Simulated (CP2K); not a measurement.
# PM6 run of BNH3F3 (SMILES [NH3+][B-](F)(F)F)

Aim: the energy change on altering one bond length of BNH3F3 at PM6, from 2 runs. 

Program for the calculation: CP2K 2026.2.

8 further runs of the same task are left out: 4 that didn't finish, 4 set aside as unsound or not needed.

## 1. The molecule

BNH3F3 has 8 atoms, charge 0, and is taken as a singlet. As SMILES, `[NH3+][B-](F)(F)F`. The shape is that of a PBE0-D4/def2-TZVP optimisation.

Bond lengths: N1–B2 1.674 Å, B2–F3 1.368 Å, B2–F4 1.368 Å, B2–F5 1.368 Å, N1–H6 1.015 Å, N1–H7 1.015 Å, N1–H8 1.015 Å. Some angles: N1–B2–F3 104.1°, N1–B2–F4 104.1°, N1–B2–F5 104.1°, F3–B2–F4 114.2°, F3–B2–F5 114.2°, F4–B2–F5 114.2°, B2–N1–H6 110.1°, B2–N1–H7 110.1°, B2–N1–H8 110.1°, H6–N1–H7 108.9°.

## 2. The energy at PM6

Input file calc.inp:

```
&GLOBAL
  PROJECT_NAME calc
  RUN_TYPE ENERGY
  PRINT_LEVEL MEDIUM
&END

&FORCE_EVAL
  METHOD QUICKSTEP
  &DFT
    CHARGE 0
    MULTIPLICITY 1
    # Quickstep
    &QS
      METHOD PM6
      EPS_DEFAULT 1.0E-10
      &SE
        &COULOMB
          CUTOFF [angstrom] 50
          RC_RANGE [angstrom] 0
        &END
        &EXCHANGE
          CUTOFF [angstrom] 50
          RC_RANGE [angstrom] 0
        &END
      &END
    &END
    # isolated system
    &POISSON
      PERIODIC NONE
      POISSON_SOLVER ANALYTIC
    &END
    # self-consistent field
    &SCF
      SCF_GUESS ATOMIC
      EPS_SCF 1.0E-07
      MAX_SCF 50
      &OT ON
        MINIMIZER DIIS
        PRECONDITIONER FULL_ALL
      &END
      &OUTER_SCF
        EPS_SCF 1.0E-07
        MAX_SCF 10
      &END
    &END
    # extra output
    &PRINT
      &MOMENTS
        PERIODIC F
        REFERENCE COM
        MAX_MOMENT 1
      &END
      &MO_CUBES
        NLUMO 3
        NHOMO -1
        WRITE_CUBE F
      &END
      &HIRSHFELD OFF
      &END
    &END
  &END
  # atoms, cell and kinds
  &SUBSYS
    # box in angstrom
    &CELL
      ABC [angstrom] 14.8 14.3 15.2
      PERIODIC NONE
    &END
    &COORD
      N      6.777800     6.924000     8.364300
      B      7.811100     7.015100     7.050500
      F      8.800700     6.116000     7.340500
      F      7.028200     6.664300     5.984700
      F      8.223200     8.319700     7.039200
      H      5.999300     7.563700     8.240600
      H      7.273300     7.171000     9.215300
      H      6.415300     5.980300     8.457900
    &END
  &END
&END
```

Started as:

```bash
$ OMP_NUM_THREADS=1 cp2k.psmp calc.inp > calc.out
```

Output:

```text
CP2K| version string:                                       CP2K version 2026.2
[...]
 GLOBAL| Method name                                                        CP2K
[...]
 GLOBAL| Run type                                                         ENERGY
[...]
                             - Atoms:                                          8
[...]
                             - Spherical basis functions:                     23
[...]
 Number of electrons:                                                         32
[...]
     1 OT DIIS     0.15E+00    0.0     0.28576622       -57.7026871018 -5.77E+01
[...]
     6 OT DIIS     0.15E+00    0.0     0.00000005       -62.3145947671 -8.01E-12
  *** SCF run converged in     6 steps ***
  Core-core repulsion energy [eV]:                           2496.17337915877579
  Core Hamiltonian energy [eV]:                             -2855.42765363900844
  Two-electron integral energy [eV]:                        -2672.82416718553668
  Electronic energy [eV]:                                   -4191.83973723177678
  Total energy [eV]:                                        -1695.66635807300122
  Atomic reference energy [eV]:                              1682.72191910263246
  Heat of formation [kcal/mol]:                              -298.50587768385139
[...]
 SE_DIPOLE| Moment [Debye]          4.24778639       0.37507397      -5.40202280
 SE_DIPOLE| Derivative [a.u.]       0.00000000       0.00000000       0.00000000
 *** WARNING in qs_scf_post_se.F:140 :: Printing of MO cube files not ***
 *** implemented for Semi-Empirical method.                           ***
 ENERGY| Total FORCE_EVAL ( QS ) energy [hartree]            -62.314594767088565
[...]
```

Wall time 0.66 s (1 thread of Arm Neoverse V1, shared host).

## 3. The distorted shape

Input file mol.inp:

```
&GLOBAL
   PROJECT mol
   RUN_TYPE ENERGY
   PRINT_LEVEL MEDIUM
&END

&FORCE_EVAL
   METHOD Quickstep
   &DFT
      &QS
         METHOD PM6
         EPS_DEFAULT 1.0E-10
         &SE
            &COULOMB
               CUTOFF [angstrom] 50
               RC_RANGE [angstrom] 0
            &END
            &EXCHANGE
               CUTOFF [angstrom] 50
               RC_RANGE [angstrom] 0
            &END
         &END
      &END
      &POISSON
         PERIODIC NONE
         POISSON_SOLVER ANALYTIC
      &END
      &SCF
         SCF_GUESS ATOMIC
         EPS_SCF 1.0E-07
         MAX_SCF 50
         &OT
            MINIMIZER DIIS
            PRECONDITIONER FULL_ALL
         &END
         &OUTER_SCF
            EPS_SCF 1.0E-07
            MAX_SCF 10
         &END
      &END
      &PRINT
         &MOMENTS
            PERIODIC F
            REFERENCE COM
            MAX_MOMENT 1
         &END
         &MO_CUBES
            NLUMO 3
            NHOMO -1
            WRITE_CUBE F
         &END
         &HIRSHFELD OFF
         &END
      &END
   &END
   &SUBSYS
      &CELL
         ABC 14.8 14.3 15.9
         PERIODIC NONE
      &END
      &COORD
         N      6.777800     6.924000     8.373920
         B      7.811100     7.015100     7.060120
         F      8.800700     6.116000     7.350120
         F      7.028200     6.664300     5.994320
         F      8.223200     8.319700     7.048820
         H      5.999300     7.563700     8.250220
         H      7.669677     7.368588     9.905680
         H      6.415300     5.980300     8.467520
      &END
   &END
&END
```

Started as:

```bash
$ OMP_NUM_THREADS=1 cp2k.psmp -i mol.inp > mol.out 2>&1
```

Output:

```text
CP2K| version string:                                       CP2K version 2026.2
[...]
 GLOBAL| Method name                                                        CP2K
[...]
 GLOBAL| Run type                                                         ENERGY
[...]
                             - Atoms:                                          8
[...]
                             - Spherical basis functions:                     23
[...]
 Number of electrons:                                                         32
[...]
     1 OT DIIS     0.15E+00    0.0     0.27880391       -57.9591173618 -5.80E+01
[...]
     6 OT DIIS     0.15E+00    0.0     0.00000003       -62.1727381687 -2.77E-12
  *** SCF run converged in     6 steps ***
  Core-core repulsion energy [eV]:                           2455.17596004795450
  Core Hamiltonian energy [eV]:                             -2856.18397665370640
  Two-electron integral energy [eV]:                        -2581.59645423120128
  Electronic energy [eV]:                                   -4146.98220376930749
  Total energy [eV]:                                        -1691.80624372135230
  Atomic reference energy [eV]:                              1682.72191910263246
  Heat of formation [kcal/mol]:                              -209.48951898830438
[...]
 SE_DIPOLE| Moment [Debye]          3.22493315      -0.17428915      -7.44641852
 SE_DIPOLE| Derivative [a.u.]       0.00000000       0.00000000       0.00000000
 *** WARNING in qs_scf_post_se.F:140 :: Printing of MO cube files not ***
 *** implemented for Semi-Empirical method.                           ***
 ENERGY| Total FORCE_EVAL ( QS ) energy [hartree]            -62.172738168688525
[...]
```

It took 0.67 s on 1 thread of Arm Neoverse V1, shared host.

## 4. Outcome

Level: PM6.

| quantity | value |
| --- | --- |
| first shape: total energy | -62.31459 Eh |
| first shape: dipole moment | 6.88 D |
| first shape: heat of formation | -298.5 kcal/mol |
| distorted shape: total energy | -62.17274 Eh |
| distorted shape: dipole moment | 8.12 D |
| distorted shape: heat of formation | -209.5 kcal/mol |
| energy change with the N1–H7 bond stretched from 1.015 to 1.827 Å | 3.860 eV |

What this shows: With the N1–H7 bond stretched from 1.015 to 1.827 Å the energy rises by 3.86 eV (89 kcal/mol). The first shape isn't relaxed at this level, so the change isn't measured from a minimum.
